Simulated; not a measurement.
# ZrBr: one candidate structure, part 2 of 4

Aim: relax ZrBr from this start, FeB type (Pnma, No. 62), and see where it ends.

DFT PBE, scalar-relativistic, plane waves, PAW. Earlier steps stand in the parts before.

### Step 3. A loose first relaxation

input.yaml reads:

```yaml
crystal:
  lattice:
    - [8.1528181644, 0.0, 0.0]
    - [0.0, 4.3709194381, 0.0]
    - [0.0, 0.0, 6.013352506]
  atoms:
    - { symbol: Zr, position: [0.18, 0.25, 0.125] }
    - { symbol: Zr, position: [0.82, 0.75, 0.875] }
    - { symbol: Zr, position: [0.32, 0.75, 0.625] }
    - { symbol: Zr, position: [0.68, 0.25, 0.375] }
    - { symbol: Br, position: [0.036, 0.25, 0.61] }
    - { symbol: Br, position: [0.964, 0.75, 0.39] }
    - { symbol: Br, position: [0.464, 0.75, 0.11] }
    - { symbol: Br, position: [0.536, 0.25, 0.89] }
basis:
  ecutwfc: 420
kpoints:
  mp_grid: { grid: [2, 4, 4] }
hamiltonian:
  xc: pbe
scf:
  occupations: { method: gaussian, width: 0.1 }
  lower_state_search: "off"
output:
  forces: true
  stress: true
  eigenvalues: true
relax:
  adjacent_minimum: "off"
  f_tol: 0.04
  max_steps: 70
  cell: { stress_tol: 0.4 }
```

Launch:

```sh
dft run input.yaml --threads 1 --pin off --max-ram 2560MiB --backend cpu --events-out ev --progress --plain --runs-dir out
```

Output:

```text
Warning: RAYON_NUM_THREADS=1 ignored (pool sized by the plan → 1); use --threads N
Engine: dft, aarch64-unknown-linux-gnu
Pseudopotentials: kind: paw
Pseudopotential: Zr, paw, valence charge 12, recommended cutoff 420 eV (normal), Zr.paw
Pseudopotential: Br, paw, valence charge 7, recommended cutoff 420 eV (normal), Br.paw
Functional definition: PBE
  parameter kappa = 0.804
  parameter beta = 0.06672455060314922
  exchange = pbe_x(kappa = kappa, mu = beta*pi^2/3)
  correlation = pbe_c(beta = beta)
Crystal: 8 atoms, lattice volume = 214.288 Å³
Basis set: ecut = 420 eV, 4209 PW (Γ), exchange–correlation on 120×60×90 points (8 copies of the dense FFT grid, shifted against one another)
Bands: 46, of which v1, the nominal top of the filled ones, is band 38 counted from 1 (37 counted from 0)
Symmetry: 8 space group operations
Space group: Pnma (ITA 62), of the structure as read, at distance tolerance 6.0e-5 Å
k-points: 18 of 32
Non-local potential: Zr, projectors of the file, l = 0: 3, l = 1: 2, l = 2: 2, l = 3: 2
Non-local potential: Br, projectors of the file, l = 0: 2, l = 1: 2, l = 2: 2
PAW form: soft (Blöchl's): semilocal exchange-correlation on the pseudo side does not see the compensation charge
PAW one-centre angular grid: Zr, 590 points (default); XC on 64 Gauss nodes
PAW one-centre angular grid: Br, 110 points (default); XC on 64 Gauss nodes
Initial density: superposition of atomic densities (neutral atoms: chi_scale 0, normalization atom), corrected by the library's trained network
Initial wavefunctions: pseudopotential atomic-orbital guess
Functional: x = pbe(κ = 0.804, μ = 0.2195149727645171), c = pbe(β = 0.06672455060314922)
SCF iter   1: F=—  HF=-27862.563417 eV  |F-HF|=—  |Δ(HF+E_count)|=         —  Δρ=3.65e-3  dr2=2.91e-2  ethr=1.77e-3  ⟨swp⟩=6.8  Hψ=3494  notcnv=0
preconditioner: auto → Kerker (q_TF=auto, 2.295 Å⁻¹)  [metal: Δε(μ)=0.013 eV  Ē_g=4.560 eV  σ=0.100 eV  W_gap=0.07  n_scr=42 (ndim 8)  ℏωp=15.2 eV  f_vac=0.000  D(μ)=8.21/eV (n_scr^D=64)]
SCF iter   2: F=—  HF=-27862.562108 eV  |F-HF|=—  |Δ(HF+E_count)|=   1.31e-3  Δρ=2.32e-3  dr2=1.33e-2  ethr=3.83e-5  ⟨swp⟩=2.2  Hψ=1288  notcnv=0
SCF iter   3: F=—  HF=-27862.561622 eV  |F-HF|=—  |Δ(HF+E_count)|=   4.86e-4  Δρ=6.01e-4  dr2=6.14e-4  ethr=1.75e-5  ⟨swp⟩=2.4  Hψ=1313  notcnv=0
SCF iter   4: F=—  HF=-27862.561538 eV  |F-HF|=—  |Δ(HF+E_count)|=   8.35e-5  Δρ=1.78e-4  dr2=1.12e-4  ethr=8.09e-7  ⟨swp⟩=2.4  Hψ=1513  notcnv=0
SCF iter   5: F=—  HF=-27862.561546 eV  |F-HF|=—  |Δ(HF+E_count)|=   8.11e-6  Δρ=8.07e-5  dr2=2.12e-5  ethr=1.47e-7  ⟨swp⟩=1.2  Hψ=818  notcnv=0
SCF iter   6: F=—  HF=-27862.561430 eV  |F-HF|=—  |Δ(HF+E_count)|=   1.16e-4  Δρ=1.67e-5  dr2=1.13e-6  ethr=2.79e-8  ⟨swp⟩=2.2  Hψ=1123  notcnv=0
SCF iter   7: F=-27862.561430 eV  HF=-27862.561430 eV  |F-HF|=3.00e-8  |Δ(HF+E_count)|=   2.87e-8  Δρ=4.78e-6  dr2=7.29e-8  ethr=1.32e-10  ⟨swp⟩=9.4  Hψ=4409  notcnv=0
SCF 1 converged in 7 iterations: F = -27862.561430 eV  dr2 = 7.29e-8
relax step   1: F+E_penalty+E_count = -27862.56142992 eV  Δ(F+E_penalty+E_count) = +0.000e0 eV  max|allowed force component| = 3.463e0 eV/Å  Δτ_max = 0.0000 Å  P = -4.697 GPa  Ω = 214.288 Å³  (7 SCF iters, dr2 threshold 1.00e-7 eV, accepted)
[... from here on, the SCF cycles and remarks between the steps are left out ...]
relax step   2: F+E_penalty+E_count = -27865.68492516 eV  Δ(F+E_penalty+E_count) = -3.123e0 eV  max|allowed force component| = 1.910e0 eV/Å  Δτ_max = 0.1950 Å  P = -7.452 GPa  Ω = 205.591 Å³  energy of the carried Pulay correction = +7.847e-4 eV  (6 SCF iters, dr2 threshold 8.00e-7 eV, accepted)
relax step   3: F+E_penalty+E_count = -27867.99544496 eV  Δ(F+E_penalty+E_count) = -2.311e0 eV  max|allowed force component| = 9.461e-1 eV/Å  Δτ_max = 0.1948 Å  P = -4.686 GPa  Ω = 183.323 Å³  energy of the carried Pulay correction = +2.951e-3 eV  (6 SCF iters, dr2 threshold 8.00e-7 eV, accepted)
relax step   4: F+E_penalty+E_count = -27868.78281257 eV  Δ(F+E_penalty+E_count) = -7.874e-1 eV  max|allowed force component| = 6.527e-1 eV/Å  Δτ_max = 0.1964 Å  P = +3.850 GPa  Ω = 162.695 Å³  energy of the carried Pulay correction = +5.187e-3 eV  (6 SCF iters, dr2 threshold 8.00e-7 eV, accepted)
relax step   5: F+E_penalty+E_count = -27869.00764966 eV  Δ(F+E_penalty+E_count) = -2.248e-1 eV  max|allowed force component| = 3.284e-1 eV/Å  Δτ_max = 0.2000 Å  P = +0.998 GPa  Ω = 166.573 Å³  energy of the carried Pulay correction = +4.748e-3 eV  (6 SCF iters, dr2 threshold 8.00e-7 eV, accepted)
relax step   6: F+E_penalty+E_count = -27869.14061231 eV  Δ(F+E_penalty+E_count) = -1.330e-1 eV  max|allowed force component| = 3.276e-2 eV/Å  Δτ_max = 0.0693 Å  P = -0.637 GPa  Ω = 171.242 Å³  energy of the carried Pulay correction = +4.231e-3 eV  (6 SCF iters, dr2 threshold 8.00e-7 eV, accepted)
relax step   7: F+E_penalty+E_count = -27869.15808581 eV  Δ(F+E_penalty+E_count) = -1.747e-2 eV  max|allowed force component| = 1.380e-1 eV/Å  Δτ_max = 0.0174 Å  P = +0.018 GPa  Ω = 170.639 Å³  energy of the carried Pulay correction = +4.297e-3 eV  (6 SCF iters, dr2 threshold 8.00e-7 eV, accepted)
relax step   8: F+E_penalty+E_count = -27869.20248563 eV  Δ(F+E_penalty+E_count) = -4.440e-2 eV  max|allowed force component| = 6.899e-2 eV/Å  Δτ_max = 0.0421 Å  P = +0.483 GPa  Ω = 170.184 Å³  energy of the carried Pulay correction = +4.347e-3 eV  (6 SCF iters, dr2 threshold 8.00e-7 eV, accepted)
relax step   9: F+E_penalty+E_count = -27869.42582192 eV  Δ(F+E_penalty+E_count) = -2.233e-1 eV  max|allowed force component| = 9.870e-2 eV/Å  Δτ_max = 0.0308 Å  P = +0.882 GPa  Ω = 170.294 Å³  energy of the carried Pulay correction = +4.335e-3 eV  (6 SCF iters, dr2 threshold 8.00e-7 eV, accepted)
relax step  10: F+E_penalty+E_count = -27869.89322524 eV  Δ(F+E_penalty+E_count) = -4.674e-1 eV  max|allowed force component| = 1.753e-1 eV/Å  Δτ_max = 0.0104 Å  P = +1.155 GPa  Ω = 170.266 Å³  energy of the carried Pulay correction = +4.338e-3 eV  (6 SCF iters, dr2 threshold 8.00e-7 eV, accepted)
relax step  11: F+E_penalty+E_count = -27870.07407559 eV  Δ(F+E_penalty+E_count) = -1.809e-1 eV  max|allowed force component| = 1.602e-1 eV/Å  Δτ_max = 0.0262 Å  P = +1.454 GPa  Ω = 170.636 Å³  energy of the carried Pulay correction = +4.298e-3 eV  (6 SCF iters, dr2 threshold 8.00e-7 eV, accepted)
relax step  12: F+E_penalty+E_count = -27870.29138805 eV  Δ(F+E_penalty+E_count) = -2.173e-1 eV  max|allowed force component| = 3.442e-1 eV/Å  Δτ_max = 0.0818 Å  P = +0.077 GPa  Ω = 176.765 Å³  energy of the carried Pulay correction = +3.636e-3 eV  (7 SCF iters, dr2 threshold 8.00e-7 eV, accepted)
relax step  13: F+E_penalty+E_count = -27870.65360320 eV  Δ(F+E_penalty+E_count) = -3.622e-1 eV  max|allowed force component| = 7.212e-1 eV/Å  Δτ_max = 0.1796 Å  P = +1.847 GPa  Ω = 176.968 Å³  energy of the carried Pulay correction = +3.615e-3 eV  (7 SCF iters, dr2 threshold 8.00e-7 eV, accepted)
relax step  14: F+E_penalty+E_count = -27871.33904470 eV  Δ(F+E_penalty+E_count) = -6.854e-1 eV  max|allowed force component| = 3.758e-1 eV/Å  Δτ_max = 0.1945 Å  P = +1.916 GPa  Ω = 179.370 Å³  energy of the carried Pulay correction = +3.361e-3 eV  (7 SCF iters, dr2 threshold 8.00e-7 eV, accepted)
relax step  15: F+E_penalty+E_count = -27871.68204623 eV  Δ(F+E_penalty+E_count) = -3.430e-1 eV  max|allowed force component| = 4.238e-1 eV/Å  Δτ_max = 0.1945 Å  P = +2.489 GPa  Ω = 181.182 Å³  energy of the carried Pulay correction = +3.172e-3 eV  (7 SCF iters, dr2 threshold 8.00e-7 eV, accepted)
relax step  16: F+E_penalty+E_count = -27871.92826749 eV  Δ(F+E_penalty+E_count) = -2.462e-1 eV  max|allowed force component| = 2.101e-1 eV/Å  Δτ_max = 0.0881 Å  P = -0.202 GPa  Ω = 190.135 Å³  energy of the carried Pulay correction = +2.263e-3 eV  (6 SCF iters, dr2 threshold 8.00e-7 eV, accepted)
relax step  17: F+E_penalty+E_count = -27871.85868270 eV  Δ(F+E_penalty+E_count) = +6.958e-2 eV  max|allowed force component| = 3.656e-1 eV/Å  Δτ_max = 0.0883 Å  P = +0.019 GPa  Ω = 195.206 Å³  energy of the carried Pulay correction = +1.766e-3 eV  (7 SCF iters, dr2 threshold 8.00e-7 eV, rejected (line search))
relax step  18: F+E_penalty+E_count = -27871.99492650 eV  Δ(F+E_penalty+E_count) = -6.666e-2 eV  max|allowed force component| = 1.284e-1 eV/Å  Δτ_max = 0.0485 Å  P = +0.056 GPa  Ω = 192.114 Å³  energy of the carried Pulay correction = +2.067e-3 eV  (7 SCF iters, accepted)
relax step  19: F+E_penalty+E_count = -27871.99902687 eV  Δ(F+E_penalty+E_count) = -4.100e-3 eV  max|allowed force component| = 1.078e-1 eV/Å  Δτ_max = 0.0267 Å  P = -0.095 GPa  Ω = 192.637 Å³  energy of the carried Pulay correction = +2.016e-3 eV  (6 SCF iters, dr2 threshold 8.00e-7 eV, accepted)
relax step  20: F+E_penalty+E_count = -27872.00111538 eV  Δ(F+E_penalty+E_count) = -2.089e-3 eV  max|allowed force component| = 3.307e-2 eV/Å  Δτ_max = 0.0113 Å  P = +0.029 GPa  Ω = 191.972 Å³  energy of the carried Pulay correction = +2.081e-3 eV  (6 SCF iters, dr2 threshold 7.26e-7 eV, accepted)
relax step  21: F+E_penalty+E_count = -27872.27551670 eV  Δ(F+E_penalty+E_count) = -2.744e-1 eV  max|allowed force component| = 3.587e-2 eV/Å  Δτ_max = 0.0000 Å  P = +1.501 GPa  Ω = 191.972 Å³  stress off target by 4.15e0 GPa  SCF on the basis re-selected at this cell (its energy is not comparable with the rows above)  (6 SCF iters)
relax step  22: F+E_penalty+E_count = -27872.39959609 eV  Δ(F+E_penalty+E_count) = -1.241e-1 eV  max|allowed force component| = 3.428e-1 eV/Å  Δτ_max = 0.0158 Å  P = +0.577 GPa  Ω = 196.642 Å³  energy of the carried Pulay correction = -5.046e-4 eV  (6 SCF iters, dr2 threshold 8.00e-7 eV, accepted)
relax step  23: F+E_penalty+E_count = -27872.54507240 eV  Δ(F+E_penalty+E_count) = -1.455e-1 eV  max|allowed force component| = 3.172e-2 eV/Å  Δτ_max = 0.0614 Å  P = +0.327 GPa  Ω = 204.380 Å³  energy of the carried Pulay correction = -1.346e-3 eV  (7 SCF iters, dr2 threshold 8.00e-7 eV, accepted)
relax step  24: F+E_penalty+E_count = -27872.62362575 eV  Δ(F+E_penalty+E_count) = -7.855e-2 eV  max|allowed force component| = 4.407e-2 eV/Å  Δτ_max = 0.0233 Å  P = +0.418 GPa  Ω = 208.690 Å³  energy of the carried Pulay correction = -1.788e-3 eV  (6 SCF iters, dr2 threshold 8.00e-7 eV, accepted)
relax step  25: F+E_penalty+E_count = -27872.66848207 eV  Δ(F+E_penalty+E_count) = -4.486e-2 eV  max|allowed force component| = 5.938e-2 eV/Å  Δτ_max = 0.0840 Å  P = -0.023 GPa  Ω = 215.563 Å³  energy of the carried Pulay correction = -2.493e-3 eV  (7 SCF iters, dr2 threshold 8.00e-7 eV, accepted)
relax step  26: F+E_penalty+E_count = -27872.69147225 eV  Δ(F+E_penalty+E_count) = -2.299e-2 eV  max|allowed force component| = 7.457e-2 eV/Å  Δτ_max = 0.0507 Å  P = +0.602 GPa  Ω = 219.131 Å³  energy of the carried Pulay correction = -2.848e-3 eV  (6 SCF iters, dr2 threshold 8.00e-7 eV, accepted)
relax step  27: F+E_penalty+E_count = -27872.69703912 eV  Δ(F+E_penalty+E_count) = -5.567e-3 eV  max|allowed force component| = 4.604e-2 eV/Å  Δτ_max = 0.0211 Å  P = -0.106 GPa  Ω = 224.789 Å³  energy of the carried Pulay correction = -3.390e-3 eV  (6 SCF iters, dr2 threshold 8.00e-7 eV, accepted)
relax step  28: F+E_penalty+E_count = -27872.70147492 eV  Δ(F+E_penalty+E_count) = -4.436e-3 eV  max|allowed force component| = 1.259e-1 eV/Å  Δτ_max = 0.0114 Å  P = -0.187 GPa  Ω = 225.423 Å³  energy of the carried Pulay correction = -3.447e-3 eV  (6 SCF iters, dr2 threshold 1.32e-7 eV, accepted)
relax step  29: F+E_penalty+E_count = -27872.73011917 eV  Δ(F+E_penalty+E_count) = -2.864e-2 eV  max|allowed force component| = 1.477e-1 eV/Å  Δτ_max = 0.0307 Å  P = -0.598 GPa  Ω = 229.736 Å³  energy of the carried Pulay correction = -3.838e-3 eV  (6 SCF iters, dr2 threshold 8.00e-7 eV, accepted)
relax step  30: F+E_penalty+E_count = -27872.55001573 eV  Δ(F+E_penalty+E_count) = +1.801e-1 eV  max|allowed force component| = 2.925e-1 eV/Å  Δτ_max = 0.0854 Å  P = -0.767 GPa  Ω = 236.037 Å³  energy of the carried Pulay correction = -4.369e-3 eV  (7 SCF iters, dr2 threshold 8.00e-7 eV, rejected (line search))
relax step  31: F+E_penalty+E_count = -27872.73082198 eV  Δ(F+E_penalty+E_count) = -7.028e-4 eV  max|allowed force component| = 2.405e-1 eV/Å  Δτ_max = 0.0294 Å  P = -0.050 GPa  Ω = 224.634 Å³  energy of the carried Pulay correction = -3.340e-3 eV  (9 SCF iters, accepted)
relax step  32: F+E_penalty+E_count = -27872.74391512 eV  Δ(F+E_penalty+E_count) = -1.309e-2 eV  max|allowed force component| = 1.965e-2 eV/Å  Δτ_max = 0.0197 Å  P = +0.090 GPa  Ω = 224.279 Å³  energy of the carried Pulay correction = -3.316e-3 eV  (6 SCF iters, dr2 threshold 8.00e-7 eV, accepted)
relax step  33: F+E_penalty+E_count = -27872.77260787 eV  Δ(F+E_penalty+E_count) = -2.869e-2 eV  max|allowed force component| = 1.984e-2 eV/Å  Δτ_max = 0.0000 Å  P = +0.281 GPa  Ω = 224.279 Å³  stress off target by 4.61e-1 GPa  SCF on the basis re-selected at this cell (its energy is not comparable with the rows above)  (6 SCF iters)
relax step  34: F+E_penalty+E_count = -27872.78507073 eV  Δ(F+E_penalty+E_count) = -1.246e-2 eV  max|allowed force component| = 3.009e-2 eV/Å  Δτ_max = 0.0272 Å  P = -0.067 GPa  Ω = 230.450 Å³  energy of the carried Pulay correction = -6.205e-4 eV  (7 SCF iters, dr2 threshold 5.30e-7 eV, accepted)
relax step  35: F+E_penalty+E_count = -27872.79221001 eV  Δ(F+E_penalty+E_count) = -7.139e-3 eV  max|allowed force component| = 2.620e-2 eV/Å  Δτ_max = 0.0243 Å  P = -0.115 GPa  Ω = 235.488 Å³  energy of the carried Pulay correction = -1.182e-3 eV  (8 SCF iters, accepted)
relax step  36: F+E_penalty+E_count = -27872.79701191 eV  Δ(F+E_penalty+E_count) = -4.802e-3 eV  max|allowed force component| = 1.485e-2 eV/Å  Δτ_max = 0.0263 Å  P = +0.062 GPa  Ω = 240.492 Å³  energy of the carried Pulay correction = -1.791e-3 eV  (8 SCF iters, accepted)
relax step  37: F+E_penalty+E_count = -27872.79739651 eV  Δ(F+E_penalty+E_count) = -3.846e-4 eV  max|allowed force component| = 1.144e-2 eV/Å  Δτ_max = 0.0114 Å  P = +0.062 GPa  Ω = 242.961 Å³  energy of the carried Pulay correction = -2.113e-3 eV  (8 SCF iters, accepted)
relax step  38: F+E_penalty+E_count = -27872.79954046 eV  Δ(F+E_penalty+E_count) = -2.144e-3 eV  max|allowed force component| = 1.133e-2 eV/Å  Δτ_max = 0.0000 Å  P = +0.059 GPa  Ω = 242.961 Å³  stress off target by 8.52e-2 GPa  SCF on the basis re-selected at this cell (its energy is not comparable with the rows above)  (4 SCF iters)
basis re-selected at this cell: Δ(F+E_penalty+E_count) = -2.144e-3 eV, ΔP = -0.003 GPa vs the last step (what re-selecting the basis moved, of the pressure what is left beyond the Pulay correction that the steps carried, after the strain that the cell walked since its last selection, with what the two solves' SCF thresholds leave and, on support functions, any second-order correction that the steps lacked; it is no measure of the basis error at this ecutwfc). The dense FFT grid was sized anew with the basis: this SCF ran on 100×25×30 points, the steps before it on 96×25×32, so part of this shift can come from that change (see relax.cell in the input reference). This SCF's stress stands 8.52e-2 GPa from its target on what of the cell is left free (relax.cell.stress_tol is 4.00e-1 GPa) and its largest allowed force component is 1.13e-2 eV/Å (relax.f_tol is 4.00e-2 eV/Å): within both
SCF converged after 4 iterations
Free energy (F): -27872.799540 eV
Harris-Foulkes:  -27872.799540 eV  (|F-HF|=1.56e-9)
Internal energy: -27872.775123 eV  (E = F + TS)
E sigma→0 (E₀):  -27872.787332 eV
Entropy (-TS):   -0.024417 eV (-3.052 meV/atom)
Fermi energy:    7.516890 eV
--- Per-component energies (eV) ---
  E_band       = -720.501655
  E_kinetic    = 1873.259969
  E_local      = -6542.509154  (includes V_loc(G=0)·N_el)
  E_nonlocal   = 606.132300
  E_hartree    = 2445.777263
  E_xc         = -1704.461579
  E_vxc        = -1178.374421  (∫ρ·V_xc dr)
  E_paw        = -20805.178788  (= ΣΔE_a)
  E_vpaw       = -370.568513  (= ΣTr[D̂ρ^β])
  E_aug_tail   = 0.000102  (compensation charges beyond the density's cutoff)
  E_ewald      = -3745.795236
  E_smearing   = -0.024417  (= −TS)
  E_closure    = 0.000000  (closes the sum)
  Σ components = -27872.799540   (vs F -27872.799540, Δ=0.00e0)
--- Forces (eV/Å), atoms counted from 1 ---
  atom   1  Zr    -0.00350920     0.00000000     0.00348007
  atom   2  Zr     0.00350920     0.00000000    -0.00348007
  atom   3  Zr     0.00350920     0.00000000     0.00348007
  atom   4  Zr    -0.00350920     0.00000000    -0.00348007
  atom   5  Br    -0.01133103     0.00000000    -0.00310958
  atom   6  Br     0.01133103     0.00000000     0.00310958
  atom   7  Br     0.01133103     0.00000000    -0.00310958
  atom   8  Br    -0.01133103     0.00000000     0.00310958
  max |Σ_I F_I| component: 0.00e0 eV/Å
--- Stress (GPa, compression-positive) ---
        0.085236      -0.000000      -0.000000
       -0.000000       0.043667       0.000000
       -0.000000       0.000000       0.047673
  P = ⅓ Tr σ = 0.0589 GPa (0.589 kbar)
--- Band table (eV; the first three rows and the last of 18) ---
  k-point 0: bands = ["-41.2107", "-41.2107", "-40.9376", "-40.9376", "-19.7154", "-19.7154", "-19.5755", "-19.5755", "-19.3924", "-19.3924", "-19.2585", "-19.2585", "-18.6355", "-18.6355", "-18.4831", "-18.4831", "-9.3044", "-9.2432", "-9.1168", "-9.0534", "1.4904", "1.8102", "1.8296", "2.1678", "2.2448", "2.2695", "2.8471", "2.9903", "3.2161", "3.2775", "3.7136", "3.7897", "6.1080", "6.1493", "6.2191", "6.3934", "6.3936", "6.4230", "7.9987", "8.3696", "8.8131", "8.9688", "9.0076", "9.0514", "9.6549", "9.7266"]
[... 3 lines left out ...]
--- Relaxed structure (35 steps of the walk, 33 accepted, 3 SCFs on fresh bases) ---
  F+E_penalty+E_count = -27872.79954046 eV   max|allowed force component| = 1.133e-2 eV/Å   (the final SCF, on the basis selected at the relaxed cell)
  cell:  # Å, volume = 242.9611 Å³
    - [14.616969993369711, -1.2742397198745159e-32, -2.437336707276886e-16]
    - [-4.5807238011412095e-33, 3.706901724839898, 7.262301557696849e-33]
    - [-1.797729877095559e-16, 9.99121120619129e-33, 4.4840281121825365]
  atoms:
    - { symbol: Zr, position: [0.2430893800545418, 0.25, 0.24780862570894202] }
    - { symbol: Zr, position: [0.7569106199454578, 0.7499999999999999, 0.752191374291058] }
    - { symbol: Zr, position: [0.256910619945458, 0.7499999999999999, 0.7478086257089417] }
    - { symbol: Zr, position: [0.7430893800545422, 0.25, 0.252191374291058] }
    - { symbol: Br, position: [0.1145238456426744, 0.25, 0.748397948488755] }
    - { symbol: Br, position: [0.8854761543573256, 0.7499999999999999, 0.25160205151124504] }
    - { symbol: Br, position: [0.3854761543573256, 0.7499999999999999, 0.24839794848875502] }
    - { symbol: Br, position: [0.6145238456426744, 0.25, 0.751602051511245] }
```

Wall time 6.6 min (1 thread of Arm Neoverse V2, shared host); peak memory 0.53 GiB.

The steps of the relaxation:

| step | energy from step 1 (eV/cell) | largest force component (eV/Å) | pressure (GPa) | volume (Å³) |
| --- | --- | --- | --- | --- |
| 1 | 0.0000 | 3.4627 | -4.70 | 214.29 |
| 2 | -3.1235 | 1.9101 | -7.45 | 205.59 |
| 3 | -5.4340 | 0.9461 | -4.69 | 183.32 |
| 4 | -6.2214 | 0.6527 | 3.85 | 162.70 |
| 5 | -6.4462 | 0.3284 | 1.00 | 166.57 |
| 6 | -6.5792 | 0.0328 | -0.64 | 171.24 |
| 7 | -6.5967 | 0.1380 | 0.02 | 170.64 |
| 8 | -6.6411 | 0.0690 | 0.48 | 170.18 |
| 9 | -6.8644 | 0.0987 | 0.88 | 170.29 |
| 10 | -7.3318 | 0.1753 | 1.16 | 170.27 |
| 11 | -7.5126 | 0.1602 | 1.45 | 170.64 |
| 12 | -7.7300 | 0.3442 | 0.08 | 176.76 |
| 13 | -8.0922 | 0.7212 | 1.85 | 176.97 |
| 14 | -8.7776 | 0.3758 | 1.92 | 179.37 |
| 15 | -9.1206 | 0.4238 | 2.49 | 181.18 |
| 16 | -9.3668 | 0.2101 | -0.20 | 190.14 |
| 17 | -9.2973 | 0.3656 | 0.02 | 195.21 |
| 18 | -9.4335 | 0.1284 | 0.06 | 192.11 |
| 19 | -9.4376 | 0.1078 | -0.09 | 192.64 |
| 20 | -9.4397 | 0.0331 | 0.03 | 191.97 |
| 21 | -9.7141 | 0.0359 | 1.50 | 191.97 |
| 22 | -9.8382 | 0.3428 | 0.58 | 196.64 |
| 23 | -9.9836 | 0.0317 | 0.33 | 204.38 |
| 24 | -10.0622 | 0.0441 | 0.42 | 208.69 |
| 25 | -10.1071 | 0.0594 | -0.02 | 215.56 |
| 26 | -10.1300 | 0.0746 | 0.60 | 219.13 |
| 27 | -10.1356 | 0.0460 | -0.11 | 224.79 |
| 28 | -10.1400 | 0.1259 | -0.19 | 225.42 |
| 29 | -10.1687 | 0.1477 | -0.60 | 229.74 |
| 30 | -9.9886 | 0.2925 | -0.77 | 236.04 |
| 31 | -10.1694 | 0.2405 | -0.05 | 224.63 |
| 32 | -10.1825 | 0.0196 | 0.09 | 224.28 |
| 33 | -10.2112 | 0.0198 | 0.28 | 224.28 |
| 34 | -10.2236 | 0.0301 | -0.07 | 230.45 |
| 35 | -10.2308 | 0.0262 | -0.12 | 235.49 |
| 36 | -10.2356 | 0.0148 | 0.06 | 240.49 |
| 37 | -10.2360 | 0.0114 | 0.06 | 242.96 |
| 38 | -10.2381 | 0.0113 | 0.06 | 242.96 |

Step 1 is the start. Steps 21, 33, 38 each repeat the geometry before them on a plane-wave basis chosen anew, so the energy can jump there without any move. Steps 17, 30 were tried and not accepted.

|  | before | after | change |
| --- | --- | --- | --- |
| a (Å) | 8.153 | 14.617 | +79.3 % |
| b (Å) | 4.371 | 3.707 | -15.2 % |
| c (Å) | 6.013 | 4.484 | -25.4 % |
| volume (Å³/atom) | 26.79 | 30.37 | +13.4 % |
| shortest distance (Å) | 2.621 | 2.787 | +6.3 % |
| space group (0.01 Å) | Pnma | Pnma | same |

The end holds layers, chains or molecules that no bond joins, and this functional has no dispersion term, so the space between them comes out too large.

Forces and stress were held to the start's 8 operations: a distortion of lower symmetry was not tested.

(Continued in part 3 of 4.)
